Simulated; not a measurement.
**CoO: magnetic order and moments**

Aim, for CoO: test the held total moment.

Computed with an electronic-structure code (DFT PBE, scalar-relativistic, plane waves, PAW, unless a step's input says otherwise).

2 further runs of the same task are left out: 2 set aside as unsound or not needed.

## Step 1: The structure to begin with

It takes space group Pm-3m (No. 221, cubic). The conventional cell has a = 2.616 Å, b = 2.616 Å, c = 2.616 Å, α = 90.00°, β = 90.00°, γ = 90.00°. Around Co (site symmetry m-3m) lie 8 O at 2.27 Å. Around O (site symmetry m-3m) lie 8 Co at 2.27 Å.

As a file:

```xyz
2
Lattice="2.6162 0.0000 0.0000 0.0000 2.6162 0.0000 0.0000 0.0000 2.6162" Properties=species:S:1:pos:R:3 pbc="T T T"
Co    0.0000    0.0000    0.0000
O     1.3081    1.3081    1.3081
```

It is the result of an earlier relaxation at this level (volume 8.95 Å³/atom; gap on the mesh: none (metal), site moments up to 2.5 μB).

The structure is invented: a known structure type filled with these elements, not a reported compound.

## Step 2: Held total moment: 0 μB

The input, input.yaml:

```yaml
crystal:
  lattice:
    - [2.6161540064, 0.0, 0.0]
    - [0.0, 2.6161540064, 0.0]
    - [0.0, 0.0, 2.6161540064]
  atoms:
    - { symbol: Co, position: [0.0, 0.0, 0.0] }
    - { symbol: O, position: [0.5, 0.5, 0.5] }
basis:
  ecutwfc: 420
kpoints:
  mp_grid: { grid: [16, 16, 16] }
hamiltonian:
  xc: pbe
scf:
  occupations: { method: gaussian, width: 0.1 }
  lower_state_search: "off"
output:
  forces: true
  stress: true
  eigenvalues: true
magnetization:
  spin_polarized: true
  initial_magnetization: 0.0
  spin_locking: { lock_magnetization: hard }
```

Run with:

```sh
> dft run input.yaml --threads 1 --pin off --max-ram 2560MiB --backend cpu --events-out ev --progress --plain --runs-dir out
```

The program printed (excerpt; [...] marks lines left out):

```text
Warning: output.stress: scf.convergence.dr2_threshold = 1e-7 eV (the SCF's general default) is looser than the 2e-10 eV advised for a printed stress (1e-10 eV for each atom of the cell: 2). What an SCF threshold leaves in a stress goes as its square root, and in the free energy as the [...]
Warning: RAYON_NUM_THREADS=1 ignored (pool sized by the plan → 1); use --threads N
[...]
Pseudopotentials: kind: paw
Pseudopotential: Co, paw, valence charge 17, recommended cutoff 420 eV (normal), Co.paw
Pseudopotential: O, paw, valence charge 6, recommended cutoff 420 eV (normal), O.paw
Functional definition: PBE
[...]
Crystal: 2 atoms, lattice volume = 17.906 Å³
Basis set: ecut = 420 eV, 365 PW (Γ), exchange–correlation on 36×36×36 points (8 copies of the dense FFT grid, shifted against one another)
Bands: 16, of which v1, the nominal top of the filled ones, is band 12 counted from 1 (11 counted from 0)
Symmetry: 48 space group operations
Space group: Pm-3m (ITA 221), of the structure as read, at distance tolerance 2.6e-5 Å
k-points: 165 of 4096
[...]
SCF iter   1: F=—  HF=-5697.348192 eV  |F-HF|=—  |Δ(HF+E_count)|=         —  Δρ=3.36e-1 (↑3.36e-1 ↓3.36e-1)  dr2=7.05e1  dr2_m=0.00e0  M=0.000 μB ∫|m|=0.000 μB  β_m=0.30  ethr=3.10e-3  ⟨swp⟩=4.3  Hψ=11194  notcnv=0
[...]
SCF iter  12: F=-5690.858035 eV  HF=-5690.858035 eV  |F-HF|=9.89e-9  |Δ(HF+E_count)|=   3.63e-8  Δρ=4.09e-6 (↑4.09e-6 ↓4.09e-6)  dr2=1.08e-8  dr2_m=0.00e0  M=0.000 μB ∫|m|=0.000 μB  ethr=4.35e-10  ⟨swp⟩=5.3  Hψ=11444  notcnv=0
[...]
SCF converged after 12 iterations
Stability checked in part: among states of this total moment the steps that led to this state did not find it unstable. No probe was made; neither looks for a lower state of another moment (fixed_total_moment; see scf.lower_state_search)
Magnetization: 0.0000 μB (11.5000 up, 11.5000 down)
Absolute magnetization: 0.0000 μB (∫|ρ↑−ρ↓|)
Spin contamination: 0.0000 ħ² per cell (⟨S²⟩ above its minimum at these occupations)
Per-site moments (μB) at R_I (Å): [(0.0, 0.9345830297738702), (0.0, 0.9345830297738702)]
Free energy (F): -5690.858035 eV
[...]
E sigma→0 (E₀):  -5690.846618 eV
Entropy (-TS):   -0.022834 eV (-11.417 meV/atom)
Fermi energy:    14.902359 (↑ 14.902359, ↓ 14.902359) eV
[...]
--- Forces (eV/Å), atoms counted from 1 ---
  atom   1  Co    -0.00000000     0.00000000     0.00000000
  atom   2  O      0.00000000    -0.00000000     0.00000000
[...]
--- Stress (GPa, compression-positive) ---
      -13.878879      -0.000000       0.000000
       -0.000000     -13.878879       0.000000
        0.000000       0.000000     -13.878879
  P = ⅓ Tr σ = -13.8789 GPa (-138.789 kbar)
--- Band table (eV; the first three rows and the last of 330) ---
  k-point 0 ↑: bands = ["-79.9408", "-43.2053", "-43.2053", "-43.2053", "-5.5135", "11.9923", "11.9923", "11.9923", "12.1038", "12.1038", "14.5190", "14.5190", "14.5190", "15.9241", "30.7763", "30.7763"]
[...]
```

Wall time 3.1 s (1 thread of Arm Neoverse V2, shared host); peak memory 0.32 GiB.

Result: -2845.4233 eV/atom at zero smearing, pressure -13.88 GPa and no gap on the mesh. The log warns that no starting moments were given.

## Step 3: Held total moment: 0.5 μB

input.yaml, as its differences from that of step 2:

```diff
@@ -23,3 +23,3 @@
   spin_polarized: true
-  initial_magnetization: 0.0
+  initial_magnetization: 0.5
   spin_locking: { lock_magnetization: hard }
```

Run with:

```sh
> dft run input.yaml --threads 1 --pin off --max-ram 2560MiB --backend cpu --events-out ev --progress --plain --runs-dir out
```

The program printed (excerpt; [...] marks lines left out):

```text
[...]
SCF converged after 14 iterations
Stability checked in part: among states of this total moment the steps that led to this state did not find it unstable. No probe was made; neither looks for a lower state of another moment (fixed_total_moment; see scf.lower_state_search)
Magnetization: 0.5000 μB (11.7500 up, 11.2500 down)
Absolute magnetization: 0.5315 μB (∫|ρ↑−ρ↓|, with the PAW one-centre terms)
Spin contamination: 0.0638 ħ² per cell (⟨S²⟩ above its minimum at these occupations)
Per-site moments (μB) at R_I (Å): [(0.5084331112852095, 0.9345830297738702), (-0.005665733829067757, 0.9345830297738702)]
Free energy (F): -5690.902320 eV
[...]
E sigma→0 (E₀):  -5690.894298 eV
Entropy (-TS):   -0.016044 eV (-8.022 meV/atom)
Fermi energy:    14.920275 (↑ 14.779037, ↓ 15.061513) eV
[...]
--- Forces (eV/Å), atoms counted from 1 ---
  atom   1  Co    -0.00000000     0.00000000    -0.00000000
  atom   2  O      0.00000000    -0.00000000    -0.00000000
[...]
--- Stress (GPa, compression-positive) ---
      -13.030017       0.000000       0.000000
       -0.000000     -13.030017       0.000000
        0.000000       0.000000     -13.030017
  P = ⅓ Tr σ = -13.0300 GPa (-130.300 kbar)
--- Band table (eV; the first three rows and the last of 330) ---
  k-point 0 ↑: bands = ["-80.2044", "-43.4640", "-43.4640", "-43.4640", "-5.5149", "11.7747", "11.7747", "11.9897", "11.9897", "11.9897", "14.3934", "14.3934", "14.3934", "15.8902", "30.6824", "30.6824"]
[...]
```

Wall time 7 s (1 thread of Arm Neoverse V2, shared host); peak memory 0.34 GiB.

Read-out: -2845.4471 eV/atom at zero smearing, pressure -13.03 GPa and no gap on the mesh. Site moments in spheres: Co +0.51 μB; cell moment 0.50 μB.

## Step 4: Held total moment set to 1 μB

input.yaml, as its differences from that of step 3:

```diff
@@ -23,3 +23,3 @@
   spin_polarized: true
-  initial_magnetization: 0.5
+  initial_magnetization: 1.0
   spin_locking: { lock_magnetization: hard }
```

Run with:

```sh
> dft run input.yaml --threads 1 --pin off --max-ram 2560MiB --backend cpu --events-out ev --progress --plain --runs-dir out
```

The program printed (excerpt; [...] marks lines left out):

```text
Warning: output.stress: scf.convergence.dr2_threshold = 1e-7 eV (the SCF's general default) is looser than the 2e-10 eV advised for a printed stress (1e-10 eV for each atom of the cell: 2). What an SCF threshold leaves in a stress goes as its square root, and in the free energy as the [...]
Warning: RAYON_NUM_THREADS=1 ignored (pool sized by the plan → 1); use --threads N
[...]
[... 4 set-up lines as earlier in the session ...]
[...]
Crystal: 2 atoms, lattice volume = 17.906 Å³
Basis set: ecut = 420 eV, 365 PW (Γ), exchange–correlation on 36×36×36 points (8 copies of the dense FFT grid, shifted against one another)
Bands: 16, of which v1, the nominal top of the filled ones, is band 12 counted from 1 (11 counted from 0)
[... 2 set-up lines as earlier in the session ...]
[...]
Magnetization: 1.0000 μB (12.0000 up, 11.0000 down)
Absolute magnetization: 1.0251 μB (∫|ρ↑−ρ↓|, with the PAW one-centre terms)
Spin contamination: 0.0110 ħ² per cell (⟨S²⟩ above its minimum at these occupations)
Per-site moments (μB) at R_I (Å): [(0.9582215595888124, 0.9345830297738702), (0.03587918820979209, 0.9345830297738702)]
Free energy (F): -5690.983002 eV
[...]
E sigma→0 (E₀):  -5690.976120 eV
Entropy (-TS):   -0.013764 eV (-6.882 meV/atom)
Fermi energy:    14.935860 (↑ 14.760317, ↓ 15.111403) eV
[...]
--- Forces (eV/Å), atoms counted from 1 ---
  atom   1  Co    -0.00000000    -0.00000000     0.00000000
  atom   2  O      0.00000000    -0.00000000     0.00000000
[...]
--- Stress (GPa, compression-positive) ---
      -12.127786      -0.000000       0.000000
       -0.000000     -12.127786       0.000000
        0.000000       0.000000     -12.127786
  P = ⅓ Tr σ = -12.1278 GPa (-121.278 kbar)
--- Band table (eV; the first three rows and the last of 330) ---
  k-point 0 ↑: bands = ["-80.4752", "-43.7298", "-43.7298", "-43.7298", "-5.5232", "11.6124", "11.6124", "11.9801", "11.9801", "11.9801", "14.1176", "14.1176", "14.1176", "15.8444", "30.6390", "30.6390"]
[...]
```

Wall time 7.2 s (1 thread of Arm Neoverse V2, shared host); peak memory 0.34 GiB.

Read-out: -2845.4881 eV/atom at zero smearing, pressure -12.13 GPa and no gap on the mesh. Site moments in spheres: Co +0.96 μB; cell moment 1.00 μB.

## Step 5: Held total moment set to 1.5 μB

input.yaml, as its differences from that of step 4:

```diff
@@ -23,3 +23,3 @@
   spin_polarized: true
-  initial_magnetization: 1.0
+  initial_magnetization: 1.5
   spin_locking: { lock_magnetization: hard }
```

Run with:

```sh
> dft run input.yaml --threads 1 --pin off --max-ram 2560MiB --backend cpu --events-out ev --progress --plain --runs-dir out
```

The program printed (excerpt; [...] marks lines left out):

```text
Warning: output.stress: scf.convergence.dr2_threshold = 1e-7 eV (the SCF's general default) is looser than the 2e-10 eV advised for a printed stress (1e-10 eV for each atom of the cell: 2). What an SCF threshold leaves in a stress goes as its square root, and in the free energy as the [...]
Warning: RAYON_NUM_THREADS=1 ignored (pool sized by the plan → 1); use --threads N
[...]
[... 4 set-up lines as earlier in the session ...]
[...]
Crystal: 2 atoms, lattice volume = 17.906 Å³
Basis set: ecut = 420 eV, 365 PW (Γ), exchange–correlation on 36×36×36 points (8 copies of the dense FFT grid, shifted against one another)
Bands: 17, of which v1, the nominal top of the filled ones, is band 12 counted from 1 (11 counted from 0)
[... 2 set-up lines as earlier in the session ...]
[...]
Magnetization: 1.5000 μB (12.2500 up, 10.7500 down)
Absolute magnetization: 1.5274 μB (∫|ρ↑−ρ↓|, with the PAW one-centre terms)
Spin contamination: 0.0131 ħ² per cell (⟨S²⟩ above its minimum at these occupations)
Per-site moments (μB) at R_I (Å): [(1.393934495498787, 0.9345830297738702), (0.0910669349157511, 0.9345830297738702)]
Free energy (F): -5691.082312 eV
[...]
E sigma→0 (E₀):  -5691.073874 eV
Entropy (-TS):   -0.016875 eV (-8.437 meV/atom)
Fermi energy:    14.944285 (↑ 14.718023, ↓ 15.170547) eV
[...]
--- Forces (eV/Å), atoms counted from 1 ---
  atom   1  Co     0.00000000    -0.00000000    -0.00000000
  atom   2  O      0.00000000     0.00000000     0.00000000
[...]
--- Stress (GPa, compression-positive) ---
      -10.365684       0.000000       0.000000
        0.000000     -10.365684       0.000000
        0.000000       0.000000     -10.365684
  P = ⅓ Tr σ = -10.3657 GPa (-103.657 kbar)
--- Band table (eV; the first three rows and the last of 330) ---
  k-point 0 ↑: bands = ["-80.8067", "-44.0545", "-44.0545", "-44.0545", "-5.4849", "11.4530", "11.4530", "12.0249", "12.0249", "12.0249", "13.7512", "13.7512", "13.7512", "15.8081", "30.6049", "30.6049", "34.9750"]
[...]
```

It took 7 s on 1 thread of Arm Neoverse V2, shared host; peak memory 0.34 GiB.

This run gives -2845.5369 eV/atom at zero smearing, pressure -10.37 GPa and no gap on the mesh. Site moments in spheres: Co +1.39, O +0.09 μB; cell moment 1.50 μB.

(Part 1 of 2 ends here.)
